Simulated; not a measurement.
# B6Br: a trial structure relaxed

Aim: relax a trial structure of B6Br and see where it ends.

Method: DFT PBE, scalar-relativistic, plane waves, PAW.

## Step 1: The starting structure

It takes space group Pm-3m (No. 221, cubic). Conventional cell: a = 4.310 Å, b = 4.310 Å, c = 4.310 Å, α = 90.00°, β = 90.00°, γ = 90.00°. B (site symmetry 4mm) is surrounded by 5 B at 1.78 to 1.79 Å. Around Br (site symmetry m-3m) lie 24 B at 3.18 Å.

Coordinates:

```cif
data_structure
_symmetry_space_group_name_H-M 'Pm-3m'
_symmetry_Int_Tables_number 221
_cell_length_a 4.3100
_cell_length_b 4.3100
_cell_length_c 4.3100
_cell_angle_alpha 90.000
_cell_angle_beta 90.000
_cell_angle_gamma 90.000
_cell_volume 80.06
loop_
_atom_site_label
_atom_site_type_symbol
_atom_site_symmetry_multiplicity
_atom_site_Wyckoff_symbol
_atom_site_fract_x
_atom_site_fract_y
_atom_site_fract_z
_atom_site_occupancy
B1 B 6 f 0.20700 0.50000 0.50000 1
Br1 Br 1 a 0.00000 0.00000 0.00000 1
```

A structure generator made this guess: species swapped into a database cell of YB6 (Pm-3m, No. 221), with Br on the Y sites. The dimensions are guesses.

## Step 2: The guess as it stands, on a coarse mesh

input.yaml

```yaml
crystal:
  lattice:
    - [4.30996181, 0.0, 0.0]
    - [0.0, 4.30996181, 0.0]
    - [0.0, 0.0, 4.30996181]
  atoms:
    - { symbol: B, position: [0.207, 0.5, 0.5] }
    - { symbol: B, position: [0.5, 0.207, 0.5] }
    - { symbol: B, position: [0.793, 0.5, 0.5] }
    - { symbol: B, position: [0.5, 0.793, 0.5] }
    - { symbol: B, position: [0.5, 0.5, 0.207] }
    - { symbol: B, position: [0.5, 0.5, 0.793] }
    - { symbol: Br, position: [0.0, 0.0, 0.0] }
basis:
  ecutwfc: 420
kpoints:
  mp_grid: { grid: [4, 4, 4] }
hamiltonian:
  xc: pbe
scf:
  occupations: { method: gaussian, width: 0.1 }
  lower_state_search: "off"
output:
  forces: true
  stress: true
  eigenvalues: true
```

Run with:

```sh
dft run input.yaml --threads 1 --pin off --max-ram 2048MiB --backend cpu --events-out ev --progress --plain --runs-dir out
```

The program printed, cut to the lines that bear on the results:

```text
[...]
SCF converged after 7 iterations
Free energy (F): -3714.166499 eV
[...]
E sigma→0 (E₀):  -3714.160837 eV
Entropy (-TS):   -0.011323 eV (-1.618 meV/atom)
Fermi energy:    5.221373 eV
[...]
--- Forces (eV/Å), atoms counted from 1 ---
  atom   1  B     -2.05784666    -0.00000000     0.00000000
  atom   2  B      0.00000000    -2.05784666     0.00000000
  atom   3  B      2.05784666     0.00000000     0.00000000
  atom   4  B     -0.00000000     2.05784666     0.00000000
  atom   5  B     -0.00000000     0.00000000    -2.05784666
  atom   6  B     -0.00000000     0.00000000     2.05784666
  atom   7  Br    -0.00000000    -0.00000000     0.00000000
[...]
--- Stress (GPa, compression-positive) ---
       -4.068056       0.000000       0.000000
        0.000000      -4.068056       0.000000
       -0.000000       0.000000      -4.068056
  P = ⅓ Tr σ = -4.0681 GPa (-40.681 kbar)
--- Band table (eV; the first three rows and the last of 10) ---
  k-point 0: bands = ["-9.7094", "-7.7515", "-0.8956", "-0.8956", "-0.8956", "0.5189", "1.4060", "1.4060", "3.8007", "3.8007", "3.8007", "5.5863", "5.5863", "5.5863", "9.2263", "9.2263", "9.2263", "13.5216", "13.5216"]
[...]
```

Wall time 0.41 s (1 thread of AMD EPYC 9R45 (Zen 5), shared host); peak memory 0.37 GiB.

The probe gives pressure -4.1 GPa, largest force 2.06 eV/Å, gap on this mesh none (metal). A cheap, loose relaxation comes first.

## Step 3: Rough relaxation on the coarse mesh

input.yaml, as its differences from that of step 2:

```diff
@@ -26 +26,6 @@
   eigenvalues: true
+relax:
+  adjacent_minimum: "off"
+  f_tol: 0.04
+  max_steps: 70
+  cell: { stress_tol: 0.4 }
```

Run with:

```sh
dft run input.yaml --threads 1 --pin off --max-ram 2048MiB --backend cpu --events-out ev --progress --plain --runs-dir out
```

The program printed:

```text
Warning: RAYON_NUM_THREADS=1 ignored (pool sized by the plan → 1); use --threads N
Engine: dft, x86_64-unknown-linux-gnu
Pseudopotentials: kind: paw
Pseudopotential: B, paw, valence charge 3, recommended cutoff 420 eV (normal), B.paw
Pseudopotential: Br, paw, valence charge 7, recommended cutoff 420 eV (normal), Br.paw
Functional definition: PBE
  parameter kappa = 0.804
  parameter beta = 0.06672455060314922
  exchange = pbe_x(kappa = kappa, mu = beta*pi^2/3)
  correlation = pbe_c(beta = beta)
Crystal: 7 atoms, lattice volume = 80.061 Å³
Basis set: ecut = 420 eV, 1551 PW (Γ), exchange–correlation on 60×60×60 points (8 copies of the dense FFT grid, shifted against one another)
Bands: 20, of which v1, the nominal top of the filled ones, is band 13 counted from 1 (12 counted from 0)
Symmetry: 48 space group operations
Space group: Pm-3m (ITA 221), of the structure as read, at distance tolerance 4.3e-5 Å
k-points: 10 of 64
Non-local potential: B, projectors of the file, l = 0: 2, l = 1: 2, l = 2: 1
Non-local potential: Br, projectors of the file, l = 0: 2, l = 1: 2, l = 2: 2
PAW form: soft (Blöchl's): semilocal exchange-correlation on the pseudo side does not see the compensation charge
PAW one-centre angular grid: B, 110 points (default); XC on 64 Gauss nodes
PAW one-centre angular grid: Br, 110 points (default); XC on 64 Gauss nodes
Initial density: superposition of atomic densities (neutral atoms: chi_scale 0, normalization atom), corrected by the library's trained network
Initial wavefunctions: pseudopotential atomic-orbital guess
Functional: x = pbe(κ = 0.804, μ = 0.2195149727645171), c = pbe(β = 0.06672455060314922)
SCF iter   1: F=—  HF=-3714.409076 eV  |F-HF|=—  |Δ(HF+E_count)|=         —  Δρ=2.35e-2  dr2=1.37e0  ethr=1.77e-3  ⟨swp⟩=5.8  Hψ=1086  notcnv=0  defer=6
preconditioner: auto → Kerker (q_TF=auto, 2.247 Å⁻¹)  [metal: Δε(μ)=0.055 eV  Ē_g=10.739 eV  σ=0.100 eV  W_gap=0.29  n_scr=18 (ndim 8)  ℏωp=20.7 eV  f_vac=0.000  D(μ)=4.54/eV (n_scr^D=32)]
SCF iter   2: F=—  HF=-3714.286433 eV  |F-HF|=—  |Δ(HF+E_count)|=   1.23e-1  Δρ=1.53e-2  dr2=5.99e-1  ethr=1.77e-3  ⟨swp⟩=1.0  Hψ=280  notcnv=0  defer=9
preconditioner: auto → Resta (q_TF=auto, 2.247 Å⁻¹)  ε∞=4.7  [insulator: Δε(μ)=0.166 eV  Ē_g=10.753 eV  σ=0.100 eV  W_gap=0.76  n_scr=18 (ndim 8)  ℏωp=20.7 eV  f_vac=0.000  D(μ)=3.44/eV (n_scr^D=26)  ε∞_Penn≈4.7]
SCF iter   3: F=—  HF=-3714.173491 eV  |F-HF|=—  |Δ(HF+E_count)|=   1.13e-1  Δρ=3.82e-3  dr2=4.22e-2  ethr=1.77e-3  ⟨swp⟩=2.0  Hψ=244  notcnv=0  defer=9
SCF iter   4: F=—  HF=-3714.166609 eV  |F-HF|=—  |Δ(HF+E_count)|=   6.88e-3  Δρ=8.73e-4  dr2=8.05e-4  ethr=1.69e-4  ⟨swp⟩=1.7  Hψ=301  notcnv=0  defer=18
SCF iter   5: F=—  HF=-3714.166528 eV  |F-HF|=—  |Δ(HF+E_count)|=   8.16e-5  Δρ=1.34e-4  dr2=3.94e-5  ethr=3.22e-6  ⟨swp⟩=2.4  Hψ=306  notcnv=0  defer=18
SCF iter   6: F=—  HF=-3714.166498 eV  |F-HF|=—  |Δ(HF+E_count)|=   2.93e-5  Δρ=2.82e-5  dr2=9.40e-7  ethr=1.58e-7  ⟨swp⟩=2.4  Hψ=298  notcnv=0  defer=18
SCF iter   7: F=-3714.166499 eV  HF=-3714.166498 eV  |F-HF|=3.51e-8  |Δ(HF+E_count)|=   2.09e-7  Δρ=6.37e-6  dr2=3.01e-8  ethr=4.00e-10  ⟨swp⟩=12.8  Hψ=1303  notcnv=0
SCF 1 converged in 7 iterations: F = -3714.166499 eV  dr2 = 3.01e-8
relax step   1: F+E_penalty+E_count = -3714.16649853 eV  Δ(F+E_penalty+E_count) = +0.000e0 eV  max|allowed force component| = 2.058e0 eV/Å  Δτ_max = 0.0000 Å  P = -4.068 GPa  Ω = 80.061 Å³  (7 SCF iters, dr2 threshold 1.00e-7 eV, accepted)
Crystal: 7 atoms, lattice volume = 76.079 Å³
Basis set: ecut = 420 eV, 1503 PW (Γ), exchange–correlation on 60×60×60 points (8 copies of the dense FFT grid, shifted against one another)
Initial density: handed on by an earlier stage of this run
Initial wavefunctions: those handed on with the density
iter 1 solved again at ethr=8.43e-4 eV; its pass at ethr=3.10e-3 eV (dr2=2.11e-1 eV) is discarded
SCF iter   1: F=—  HF=-3714.519670 eV  |F-HF|=—  |Δ(HF+E_count)|=         —  Δρ=1.20e-2  dr2=2.15e-1  ethr=8.43e-4  ⟨swp⟩=1.6  Hψ=1221  notcnv=0
preconditioner: auto → Resta (q_TF=auto, 2.266 Å⁻¹)  ε∞=4.8  [insulator: Δε(μ)=0.241 eV  Ē_g=10.979 eV  σ=0.100 eV  W_gap=0.91  n_scr=18 (ndim 8)  ℏωp=21.3 eV  f_vac=0.000  D(μ)=1.62/eV (n_scr^D=6)  ε∞_Penn≈4.8]
SCF iter   2: F=—  HF=-3714.482079 eV  |F-HF|=—  |Δ(HF+E_count)|=   3.76e-2  Δρ=6.73e-3  dr2=7.53e-2  ethr=8.43e-4  ⟨swp⟩=1.0  Hψ=200  notcnv=0
SCF iter   3: F=—  HF=-3714.461035 eV  |F-HF|=—  |Δ(HF+E_count)|=   2.10e-2  Δρ=7.31e-4  dr2=6.48e-4  ethr=3.01e-4  ⟨swp⟩=2.3  Hψ=314  notcnv=0
SCF iter   4: F=—  HF=-3714.461002 eV  |F-HF|=—  |Δ(HF+E_count)|=   3.32e-5  Δρ=1.07e-4  dr2=8.52e-6  ethr=2.59e-6  ⟨swp⟩=2.8  Hψ=424  notcnv=0
SCF iter   5: F=—  HF=-3714.461008 eV  |F-HF|=—  |Δ(HF+E_count)|=   5.83e-6  Δρ=3.54e-5  dr2=9.98e-7  ethr=3.41e-8  ⟨swp⟩=2.2  Hψ=283  notcnv=0
SCF iter   6: F=-3714.461010 eV  HF=-3714.461009 eV  |F-HF|=1.36e-7  |Δ(HF+E_count)|=   1.45e-6  Δρ=1.11e-5  dr2=9.48e-8  ethr=2.80e-9  ⟨swp⟩=8.7  Hψ=1077  notcnv=0
SCF 2 converged in 6 iterations: F = -3714.461010 eV  dr2 = 9.48e-8
relax step   2: F+E_penalty+E_count = -3714.46100963 eV  Δ(F+E_penalty+E_count) = -2.945e-1 eV  max|allowed force component| = 8.122e-1 eV/Å  Δτ_max = 0.0279 Å  P = +0.771 GPa  Ω = 76.079 Å³  energy of the carried Pulay correction = +4.966e-3 eV  (6 SCF iters, dr2 threshold 7.00e-7 eV, accepted)
Crystal: 7 atoms, lattice volume = 75.736 Å³
Basis set: ecut = 420 eV, 1419 PW (Γ), exchange–correlation on 60×60×60 points (8 copies of the dense FFT grid, shifted against one another)
iter 1 solved again at ethr=5.31e-5 eV; its pass at ethr=3.10e-3 eV (dr2=1.33e-2 eV) is discarded
SCF iter   1: F=—  HF=-3714.497821 eV  |F-HF|=—  |Δ(HF+E_count)|=         —  Δρ=4.16e-3  dr2=1.47e-2  ethr=5.31e-5  ⟨swp⟩=1.7  Hψ=1014  notcnv=0
preconditioner: auto → Resta (q_TF=auto, 2.268 Å⁻¹)  ε∞=4.8  [insulator: Δε(μ)=0.269 eV  Ē_g=10.975 eV  σ=0.100 eV  W_gap=0.93  n_scr=18 (ndim 8)  ℏωp=21.3 eV  f_vac=0.000  D(μ)=1.27/eV (n_scr^D=6)  ε∞_Penn≈4.8]
SCF iter   2: F=—  HF=-3714.493597 eV  |F-HF|=—  |Δ(HF+E_count)|=   4.22e-3  Δρ=2.02e-3  dr2=3.26e-3  ethr=5.31e-5  ⟨swp⟩=2.2  Hψ=276  notcnv=0
SCF iter   3: F=—  HF=-3714.492431 eV  |F-HF|=—  |Δ(HF+E_count)|=   1.17e-3  Δρ=9.86e-5  dr2=8.51e-6  ethr=1.30e-5  ⟨swp⟩=2.3  Hψ=306  notcnv=0
SCF iter   4: F=—  HF=-3714.492414 eV  |F-HF|=—  |Δ(HF+E_count)|=   1.63e-5  Δρ=2.61e-5  dr2=6.34e-7  ethr=3.40e-8  ⟨swp⟩=2.7  Hψ=334  notcnv=0
iter 5 did not close the SCF: its close was put off for the readings that it lacked (scf_convergence_deferred on its scf_iter line)
SCF iter   5: F=-3714.492414 eV  HF=-3714.492414 eV  |F-HF|=1.94e-8  |Δ(HF+E_count)|=   6.01e-8  Δρ=4.68e-6  dr2=2.05e-8  ethr=2.54e-9  ⟨swp⟩=2.2  Hψ=307  notcnv=0
SCF iter   6: F=-3714.492414 eV  HF=-3714.492414 eV  |F-HF|=7.14e-10  |Δ(HF+E_count)|=   2.46e-8  Δρ=7.03e-7  dr2=3.96e-10  ethr=8.19e-11  ⟨swp⟩=2.6  Hψ=729  notcnv=0
SCF 3 converged in 6 iterations: F = -3714.492414 eV  dr2 = 3.96e-10
relax step   3: F+E_penalty+E_count = -3714.49241415 eV  Δ(F+E_penalty+E_count) = -3.140e-2 eV  max|allowed force component| = 1.388e-2 eV/Å  Δτ_max = 0.0138 Å  P = +0.913 GPa  Ω = 75.736 Å³  energy of the carried Pulay correction = +5.405e-3 eV  (6 SCF iters, dr2 threshold 7.00e-7 eV, accepted)
Crystal: 7 atoms, lattice volume = 76.240 Å³
iter 1 solved again at ethr=2.15e-5 eV; its pass at ethr=3.10e-3 eV (dr2=5.38e-3 eV) is discarded
SCF iter   1: F=—  HF=-3714.494626 eV  |F-HF|=—  |Δ(HF+E_count)|=         —  Δρ=1.47e-3  dr2=5.34e-3  ethr=2.15e-5  ⟨swp⟩=1.5  Hψ=959  notcnv=0
preconditioner: auto → Resta (q_TF=auto, 2.266 Å⁻¹)  ε∞=4.8  [insulator: Δε(μ)=0.261 eV  Ē_g=10.947 eV  σ=0.100 eV  W_gap=0.92  n_scr=18 (ndim 8)  ℏωp=21.3 eV  f_vac=0.000  D(μ)=1.32/eV (n_scr^D=6)  ε∞_Penn≈4.8]
SCF iter   2: F=—  HF=-3714.493727 eV  |F-HF|=—  |Δ(HF+E_count)|=   8.99e-4  Δρ=8.57e-4  dr2=1.89e-3  ethr=2.14e-5  ⟨swp⟩=1.0  Hψ=200  notcnv=0
SCF iter   3: F=—  HF=-3714.493236 eV  |F-HF|=—  |Δ(HF+E_count)|=   4.91e-4  Δρ=1.05e-4  dr2=6.10e-6  ethr=7.55e-6  ⟨swp⟩=2.6  Hψ=297  notcnv=0
SCF iter   4: F=—  HF=-3714.493224 eV  |F-HF|=—  |Δ(HF+E_count)|=   1.15e-5  Δρ=1.77e-5  dr2=4.11e-7  ethr=2.44e-8  ⟨swp⟩=2.0  Hψ=308  notcnv=0
iter 5 did not close the SCF: its close was put off for the readings that it lacked (scf_convergence_deferred on its scf_iter line)
SCF iter   5: F=-3714.493224 eV  HF=-3714.493224 eV  |F-HF|=2.21e-8  |Δ(HF+E_count)|=   1.07e-7  Δρ=4.23e-6  dr2=1.19e-8  ethr=1.64e-9  ⟨swp⟩=2.4  Hψ=296  notcnv=0
SCF iter   6: F=-3714.493224 eV  HF=-3714.493224 eV  |F-HF|=7.12e-10  |Δ(HF+E_count)|=   2.44e-8  Δρ=7.41e-7  dr2=4.97e-10  ethr=4.75e-11  ⟨swp⟩=2.1  Hψ=640  notcnv=0
SCF 4 converged in 6 iterations: F = -3714.493224 eV  dr2 = 4.97e-10
relax step   4: F+E_penalty+E_count = -3714.49322426 eV  Δ(F+E_penalty+E_count) = -8.101e-4 eV  max|allowed force component| = 5.984e-3 eV/Å  Δτ_max = 0.0005 Å  P = +0.010 GPa  Ω = 76.240 Å³  energy of the carried Pulay correction = +4.761e-3 eV  (6 SCF iters, dr2 threshold 7.00e-7 eV, accepted)
Initial wavefunctions: pseudopotential atomic-orbital guess (no wavefunctions were taken with the density)
iter 1 solved again at ethr=7.49e-8 eV; its pass at ethr=3.10e-3 eV (dr2=1.87e-5 eV) is discarded
SCF iter   1: F=—  HF=-3714.489462 eV  |F-HF|=—  |Δ(HF+E_count)|=         —  Δρ=1.02e-4  dr2=8.35e-7  ethr=7.49e-8  ⟨swp⟩=4.0  Hψ=1799  notcnv=0
preconditioner: auto → Resta (q_TF=auto, 2.266 Å⁻¹)  ε∞=4.8  [insulator: Δε(μ)=0.261 eV  Ē_g=10.943 eV  σ=0.100 eV  W_gap=0.92  n_scr=18 (ndim 8)  ℏωp=21.3 eV  f_vac=0.000  D(μ)=1.34/eV (n_scr^D=6)  ε∞_Penn≈4.8]
SCF iter   2: F=—  HF=-3714.489447 eV  |F-HF|=—  |Δ(HF+E_count)|=   1.52e-5  Δρ=5.37e-5  dr2=2.25e-7  ethr=3.34e-9  ⟨swp⟩=2.9  Hψ=342  notcnv=0
iter 3 did not close the SCF: its close was put off for the readings that it lacked (scf_convergence_deferred on its scf_iter line)
SCF iter   3: F=-3714.489448 eV  HF=-3714.489448 eV  |F-HF|=1.14e-9  |Δ(HF+E_count)|=   1.75e-6  Δρ=1.93e-6  dr2=2.78e-9  ethr=9.01e-10  ⟨swp⟩=2.0  Hψ=311  notcnv=0
iter 4 did not close the SCF: its close was put off for the readings that it lacked (scf_convergence_deferred on its scf_iter line)
SCF iter   4: F=-3714.489448 eV  HF=-3714.489448 eV  |F-HF|=2.73e-12  |Δ(HF+E_count)|=  4.78e-10  Δρ=3.07e-7  dr2=3.41e-11  ethr=1.11e-11  ⟨swp⟩=2.3  Hψ=315  notcnv=0
iter 5 did not close the SCF: its close was put off for the readings that it lacked (scf_convergence_deferred on its scf_iter line)
SCF iter   5: F=-3714.489448 eV  HF=-3714.489448 eV  |F-HF|=3.18e-12  |Δ(HF+E_count)|=  9.55e-12  Δρ=6.31e-8  dr2=2.23e-12  ethr=1.00e-12  ⟨swp⟩=1.2  Hψ=205  notcnv=0
iter 6 did not close the SCF: its close was put off for the readings that it lacked (scf_convergence_deferred on its scf_iter line)
SCF iter   6: F=-3714.489448 eV  HF=-3714.489448 eV  |F-HF|=0.00e0  |Δ(HF+E_count)|=  9.09e-13  Δρ=6.93e-9  dr2=3.84e-14  ethr=1.00e-12  ⟨swp⟩=1.0  Hψ=200  notcnv=0
SCF iter   7: F=-3714.489448 eV  HF=-3714.489448 eV  |F-HF|=9.09e-13  |Δ(HF+E_count)|=  4.55e-13  Δρ=1.61e-9  dr2=1.18e-15  ethr=1.00e-12  ⟨swp⟩=2.2  Hψ=524  notcnv=0
SCF 5 converged in 7 iterations: F = -3714.489448 eV  dr2 = 1.18e-15
relax step   5: F+E_penalty+E_count = -3714.48944846 eV  Δ(F+E_penalty+E_count) = +3.776e-3 eV  max|allowed force component| = 7.528e-3 eV/Å  Δτ_max = 0.0000 Å  P = -0.056 GPa  Ω = 76.240 Å³  stress off target by 5.65e-2 GPa  SCF on the basis re-selected at this cell (its energy is not comparable with the rows above)  (7 SCF iters)
basis re-selected at this cell: Δ(F+E_penalty+E_count) = +3.776e-3 eV, ΔP = -0.066 GPa vs the last step (what re-selecting the basis moved, of the pressure what is left beyond the Pulay correction that the steps carried, after the strain that the cell walked since its last selection, with what the two solves' SCF thresholds leave and, on support functions, any second-order correction that the steps lacked; it is no measure of the basis error at this ecutwfc). This SCF's stress stands 5.65e-2 GPa from its target on what of the cell is left free (relax.cell.stress_tol is 4.00e-1 GPa) and its largest allowed force component is 7.53e-3 eV/Å (relax.f_tol is 4.00e-2 eV/Å): within both
SCF converged after 7 iterations
Free energy (F): -3714.489448 eV
Harris-Foulkes:  -3714.489448 eV  (|F-HF|=9.09e-13)
Internal energy: -3714.482765 eV  (E = F + TS)
E sigma→0 (E₀):  -3714.486107 eV
Entropy (-TS):   -0.006683 eV (-0.955 meV/atom)
Fermi energy:    5.943651 eV
--- Per-component energies (eV) ---
  E_band       = 16.393562
  E_kinetic    = 413.756797
  E_local      = -370.926563  (includes V_loc(G=0)·N_el)
  E_nonlocal   = 143.843365
  E_hartree    = 91.449599
  E_xc         = -451.701582
  E_vxc        = -325.120004  (∫ρ·V_xc dr)
  E_paw        = -2718.607359  (= ΣΔE_a)
  E_vpaw       = -28.059215  (= ΣTr[D̂ρ^β])
  E_aug_tail   = -0.000017  (compensation charges beyond the density's cutoff)
  E_ewald      = -822.297006
  E_smearing   = -0.006683  (= −TS)
  E_closure    = 0.000000  (closes the sum)
  Σ components = -3714.489448   (vs F -3714.489448, Δ=0.00e0)
--- Forces (eV/Å), atoms counted from 1 ---
  atom   1  B     -0.00752811    -0.00000000    -0.00000000
  atom   2  B     -0.00000000    -0.00752811     0.00000000
  atom   3  B      0.00752811     0.00000000     0.00000000
  atom   4  B      0.00000000     0.00752811    -0.00000000
  atom   5  B     -0.00000000     0.00000000    -0.00752811
  atom   6  B      0.00000000    -0.00000000     0.00752811
  atom   7  Br     0.00000000     0.00000000    -0.00000000
  max |Σ_I F_I| component: 7.52e-18 eV/Å
--- Stress (GPa, compression-positive) ---
       -0.056477      -0.000000      -0.000000
       -0.000000      -0.056477       0.000000
       -0.000000       0.000000      -0.056477
  P = ⅓ Tr σ = -0.0565 GPa (-0.565 kbar)
--- Band table (eV; the first three rows and the last of 10) ---
  k-point 0: bands = ["-9.2936", "-6.7946", "-0.2533", "-0.2533", "-0.2533", "0.9365", "1.4473", "1.4473", "4.4689", "4.4689", "4.4689", "6.5853", "6.5853", "6.5853", "9.4352", "9.4352", "9.4352", "13.8472", "13.8472", "15.2848"]
  k-point 1: bands = ["-9.1129", "-6.9543", "-1.2792", "0.0798", "0.0798", "0.4607", "1.5495", "3.1683", "3.6092", "3.6092", "4.8721", "6.2545", "6.2545", "6.6592", "8.5399", "10.5590", "10.5590", "13.8972", "14.6047", "15.1472"]
  k-point 2: bands = ["-8.8847", "-7.1763", "-1.7538", "0.0109", "0.6041", "0.6041", "1.6603", "2.5929", "2.5929", "4.7229", "5.0385", "6.2546", "6.2546", "6.7368", "7.8818", "10.8833", "10.8833", "13.5194", "13.7539", "16.1512"]
  k-point 9: bands = ["-8.5989", "-6.6087", "-1.5781", "-1.5781", "-1.5781", "0.8417", "0.8417", "0.8417", "5.3061", "5.3061", "5.3061", "6.5363", "6.5363", "6.5363", "12.6636", "14.1001", "14.1001", "14.1001", "14.8525", "14.8525"]
--- Relaxed structure (4 steps of the walk, 4 accepted, 1 SCFs on fresh bases) ---
  F+E_penalty+E_count = -3714.48944846 eV   max|allowed force component| = 7.528e-3 eV/Å   (the final SCF, on the basis selected at the relaxed cell)
  cell:  # Å, volume = 76.2396 Å³
    - [4.240269671221739, -1.0271626370065257e-33, 2.5679065925163143e-34]
    - [-1.5407439555097885e-33, 4.240269671221739, 0.0]
    - [1.2839532962581572e-34, 0.0, 4.240269671221739]
  atoms:
    - { symbol: B, position: [0.19746109113075475, 0.5, 0.5] }
    - { symbol: B, position: [0.5, 0.19746109113075475, 0.5] }
    - { symbol: B, position: [0.8025389088692452, 0.5, 0.5] }
    - { symbol: B, position: [0.5, 0.8025389088692453, 0.5] }
    - { symbol: B, position: [0.5, 0.5, 0.19746109113075477] }
    - { symbol: B, position: [0.5, 0.5, 0.8025389088692453] }
    - { symbol: Br, position: [5.210828903589292e-19, 2.9468135868573903e-19, 2.946813586857392e-19] }
```

It took 1.9 s on 1 thread of AMD EPYC 9R45 (Zen 5), shared host; peak memory 0.39 GiB.

Relaxation path:

| step | energy from step 1 (eV/cell) | largest force component (eV/Å) | pressure (GPa) | volume (Å³) |
| --- | --- | --- | --- | --- |
| 1 | 0.0000 | 2.0578 | -4.07 | 80.06 |
| 2 | -0.2945 | 0.8122 | 0.77 | 76.08 |
| 3 | -0.3259 | 0.0139 | 0.91 | 75.74 |
| 4 | -0.3267 | 0.0060 | 0.01 | 76.24 |
| 5 | -0.3229 | 0.0075 | -0.06 | 76.24 |

Step 1 is the start. Step 5 repeats the geometry before it on a plane-wave basis chosen anew for that cell, so its energy need not be comparable with the rows above.

|  | before | after | change |
| --- | --- | --- | --- |
| a (Å) | 4.310 | 4.240 | -1.6 % |
| b (Å) | 4.310 | 4.240 | -1.6 % |
| c (Å) | 4.310 | 4.240 | -1.6 % |
| volume (Å³/atom) | 11.44 | 10.89 | -4.8 % |
| shortest distance (Å) | 1.784 | 1.675 | -6.2 % |
| space group (0.01 Å) | Pm-3m | Pm-3m | same |

The run keeps the 48 symmetry operations of the start, so it could not have lowered the symmetry.

(Part 1 of 2 ends here.)
